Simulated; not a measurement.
# CoPd: the cost of one run

Method: DFT PBE, scalar-relativistic, plane waves, PAW.

1 further run of the same task is left out (set aside as unsound or not needed).

## 1. The system as given

Symmetry: P4/mmm, No. 123, tetragonal system. The conventional cell has a = 3.063 Å, b = 3.063 Å, c = 3.723 Å, α = 90.00°, β = 90.00°, γ = 90.00°. Around Cd (site symmetry 4/mmm) lie 8 Pd at 2.86 Å and 4 Cd at 3.06 Å. Around Pd (site symmetry 4/mmm) lie 8 Cd at 2.86 Å and 4 Pd at 3.06 Å.

Coordinates:

```
CELL_PARAMETERS angstrom
3.06259 0.00000 0.00000
0.00000 3.06259 0.00000
0.00000 0.00000 3.72270
ATOMIC_POSITIONS crystal
Cd 0.00000 0.00000 0.00000
Pd 0.50000 0.50000 0.50000
```

This cell was relaxed beforehand with the same method: volume 17.46 Å³/atom, gap on the mesh none (metal).

## 2. The substitution Cd → Co

The start of CoPd: fractional positions of relaxed CdPd, cell scaled by 0.957, a guess from tabulated radii. Atoms that may carry a moment start with parallel spins.

## 3. Quick check of gap, pressure and forces (CoPd)

Input file input.yaml:

```yaml
crystal:
  lattice:
    - [2.9294215109, 0.0, 0.0]
    - [0.0, 2.9294215109, 0.0]
    - [0.0, 0.0, 3.5608316669]
  atoms:
    - { symbol: Co, position: [0.0, 0.0, 0.0], spin: 3.0 }
    - { symbol: Pd, position: [0.5, 0.5, 0.5] }
basis:
  ecutwfc: 420
kpoints:
  mp_grid: { grid: [6, 6, 6] }
hamiltonian:
  xc: pbe
scf:
  occupations: { method: gaussian, width: 0.1 }
  lower_state_search: "off"
output:
  forces: true
  stress: true
  eigenvalues: true
  populations: true
magnetization:
  spin_polarized: true
```

Q: Estimate wall time and peak memory on 1 thread of an x86-64 CPU, shared host.

About 2.8 s, with a peak of 0.44 GiB.
